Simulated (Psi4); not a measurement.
**wB97X-V/6-311+G(d,p) run of AlCl3 (aluminium trichloride (monomer))**

Aim: the vertical singlet–triplet gap of AlCl3 (aluminium trichloride (monomer)) at wB97X-V/6-311+G**, from 2 runs. 

The calculation is run with Psi4 1.11.

## Step 1: The structure to begin with

The species is AlCl3 (4 atoms), meant as a singlet with charge 0. SMILES: `Cl[Al](Cl)Cl`. Geometry: relaxed at PBE0-D4/def2-TZVP.

Bond lengths: Cl1–Al2 2.069 Å, Al2–Cl3 2.069 Å, Al2–Cl4 2.069 Å. Angles: Cl1–Al2–Cl3 120.0°, Cl1–Al2–Cl4 120.0°, Cl3–Al2–Cl4 120.0°.

## Step 2: The energy at wB97X-V/6-311+G(d,p)

job.json

```json
{
  "schema_name": "qcschema_input",
  "schema_version": 1,
  "molecule": {
    "schema_name": "qcschema_molecule",
    "schema_version": 2,
    "symbols": ["Cl", "Al", "Cl", "Cl"],
    "geometry": [-2.14493364, -0.2049219, 3.26206413, 1.89e-05, 0.0, -3.779e-05, 3.29182732, -2.08631433, -0.30921589, -1.14691258, 2.29125513, -2.95282935],
    "molecular_charge": 0,
    "molecular_multiplicity": 1,
    "fix_symmetry": "c1",
    "fix_com": true,
    "fix_orientation": true
  },
  "driver": "energy",
  "model": {
    "method": "wb97x-v",
    "basis": "6-311+G**"
  },
  "keywords": {
    "puream": true,
    "e_convergence": 1e-09,
    "d_convergence": 1e-08,
    "scf_type": "pk",
    "dft_radial_points": 99,
    "dft_spherical_points": 590
  }
}
```

The run is started by

```sh
psi4 --qcschema job.json -n 1 --memory 2200MB
```

stdout:

```text
[...]
  Running in c1 symmetry.
[...]
  Nuclear repulsion =  297.623989508481714
[...]
  Multiplicity = 1
[...]
  Nalpha       = 32
  Nbeta        = 32
[...]
    Number of basis functions: 120
[...]
   @RKS iter   1: -1622.97263291085505   -3.75962e-01   3.34461e-03 ADIIS/DIIS
[...]
   @RKS iter  10: -1623.03052287420928   -2.72848e-12   1.83010e-09 DIIS
[...]
    Orbital Energies [Eh]
    ---------------------
    Doubly Occupied:
       1A   -101.553273     2A   -101.553273     3A   -101.553269
       4A    -56.156996     5A     -9.578826     6A     -9.578823
       7A     -9.578808     8A     -7.332707     9A     -7.332705
      10A     -7.332701    11A     -7.328351    12A     -7.328351
      13A     -7.328347    14A     -7.327492    15A     -7.327491
      16A     -7.327487    17A     -4.343131    18A     -2.891372
      19A     -2.886131    20A     -2.886131    21A     -0.982177
      22A     -0.962686    23A     -0.962683    24A     -0.585252
      25A     -0.516670    26A     -0.516668    27A     -0.484263
      28A     -0.464203    29A     -0.464200    30A     -0.456520
      31A     -0.456518    32A     -0.436809
[...]
  @RKS Final Energy: -1623.03052287420928
   => Energetics <=
    Nuclear Repulsion Energy =            297.6239895084817135
    One-Electron Energy =               -2836.4368589592118042
    Two-Electron Energy =                 993.6328538391695702
    DFT Exchange-Correlation Energy =     -78.1166358367762115
    Empirical Dispersion Energy =           0.0000000000000000
    VV10 Nonlocal Energy =                  0.2661285741271951
    Total Energy =                      -1623.0305228742095096
[...]
 Multipole Moments:
 ------------------------------------------------------------------------------------
     Multipole            Electronic (a.u.)      Nuclear  (a.u.)        Total (a.u.)
 ------------------------------------------------------------------------------------
 L = 1.  Multiply by 2.5417464519 to convert [e a0] to [Debye]
 Dipole X            :          0.0000611           -0.0000756           -0.0000145
 Dipole Y            :         -0.0003120            0.0003213            0.0000093
 Dipole Z            :          0.0001479           -0.0001701           -0.0000222
 Magnitude           :                                                    0.0000281
[...]
```

The result, in JSON:

```text
{
 "driver": "energy",
 "model": {
  "method": "wb97x-v",
  "basis": "6-311+G**"
 },
 "success": true,
 "return_result": -1623.0305228742093,
 "properties": {
  "calcinfo_nbasis": 120,
  "calcinfo_nmo": 120,
  "calcinfo_nalpha": 32,
  "calcinfo_nbeta": 32,
  "calcinfo_natom": 4,
  "nuclear_repulsion_energy": 297.6239895084817,
  "return_energy": -1623.0305228742093,
  "scf_one_electron_energy": -2836.436858959212,
  "scf_two_electron_energy": 993.6328538391696,
  "scf_vv10_energy": 0.2661285741271951,
  "scf_xc_energy": -78.11663583677621,
  "scf_dipole_moment": [-1.449788844731792e-05, 9.329342809394348e-06, -2.2217479935804363e-05],
  "scf_total_energy": -1623.0305228742093,
  "scf_iterations": 10
 }
}
```

It took 59 s on 1 thread of Intel Xeon Platinum 8259CL at 2.50GHz (Skylake/Cascade Lake), shared host; peak memory 0.93 GiB.

## Step 3: The triplet, same level

input.dat

```
memory 2200 mb

molecule {
  0 3
  Cl    -2.14493364    -0.20492190     3.26206413
  Al     0.00001890     0.00000000    -0.00003779
  Cl     3.29182732    -2.08631433    -0.30921589
  Cl    -1.14691258     2.29125513    -2.95282935
  units au
  symmetry c1
  no_reorient
  no_com
}

set basis 6-311+G**
set reference uks
set puream true
set e_convergence 1e-09
set d_convergence 1e-08
set scf_type pk
set dft_radial_points 99
set dft_spherical_points 590
set maxiter 100

energy('wb97x-v')
```

The run is started by

```sh
psi4 -i input.dat -o output.dat -n 1
```

output.dat:

```text
[...]
  Running in c1 symmetry.
[...]
  Nuclear repulsion =  297.623989508481714
[...]
  Multiplicity = 3
[...]
  Nalpha       = 33
  Nbeta        = 31
[...]
    Number of basis functions: 120
[...]
   @UKS iter   1: -1622.73692610946523   -1.40255e-01   2.76467e-03 DIIS/ADIIS
[...]
   @UKS iter  15: -1622.77051038621562   -7.52607e-11   2.90889e-09 DIIS
[...]
   @S^2 Observed:                2.009881962E+00
[...]
    Orbital Energies [Eh]
    ---------------------
    Alpha Occupied:
       1A   -101.584410     2A   -101.584382     3A   -101.584372
       4A    -56.114194     5A     -9.610189     6A     -9.610162
       7A     -9.610150     8A     -7.365952     9A     -7.365922
      10A     -7.365911    11A     -7.361255    12A     -7.361228
      13A     -7.361221    14A     -7.357592    15A     -7.357565
      16A     -7.357556    17A     -4.302983    18A     -2.847082
      19A     -2.847081    20A     -2.846662    21A     -1.012004
      22A     -0.996129    23A     -0.996107    24A     -0.604526
      25A     -0.543040    26A     -0.543033    27A     -0.505303
      28A     -0.505293    29A     -0.503494    30A     -0.484455
      31A     -0.478349    32A     -0.478331    33A     -0.187853
[...]
  @UKS Final Energy: -1622.77051038621562
   => Energetics <=
    Nuclear Repulsion Energy =            297.6239895084817135
    One-Electron Energy =               -2835.3589604674771181
    Two-Electron Energy =                 992.7570753699804982
    DFT Exchange-Correlation Energy =     -78.0577358561837116
    Empirical Dispersion Energy =           0.0000000000000000
    VV10 Nonlocal Energy =                  0.2651210589828858
    Total Energy =                      -1622.7705103862153919
[...]
 Multipole Moments:
 ------------------------------------------------------------------------------------
     Multipole            Electronic (a.u.)      Nuclear  (a.u.)        Total (a.u.)
 ------------------------------------------------------------------------------------
 L = 1.  Multiply by 2.5417464519 to convert [e a0] to [Debye]
 Dipole X            :          0.0003964           -0.0000756            0.0003208
 Dipole Y            :         -0.0003856            0.0003213           -0.0000643
 Dipole Z            :          0.0001316           -0.0001701           -0.0000385
 Magnitude           :                                                    0.0003295
[...]
```

Wall time 95 s (1 thread of Intel Xeon Platinum 8259CL at 2.50GHz (Skylake/Cascade Lake), shared host); peak memory 0.93 GiB.

## Step 4: What came out

At wB97X-V/6-311+G**:

```
                                        quantity           value
                           singlet: total energy  -1623.03052 Eh
                          singlet: dipole moment          0.00 D
                            singlet: HOMO energy       -11.89 eV
                            singlet: LUMO energy         0.13 eV
                          singlet: HOMO–LUMO gap        12.01 eV
                           triplet: total energy  -1622.77051 Eh
                          triplet: dipole moment          0.00 D
     triplet: HOMO energy (highest over α and β)        -5.11 eV
                                   triplet: ⟨S²⟩           2.010
vertical energy of the triplet above the singlet        7.075 eV
```

What this shows: At this shape the triplet lies 7.08 eV (683 kJ/mol) above the singlet.
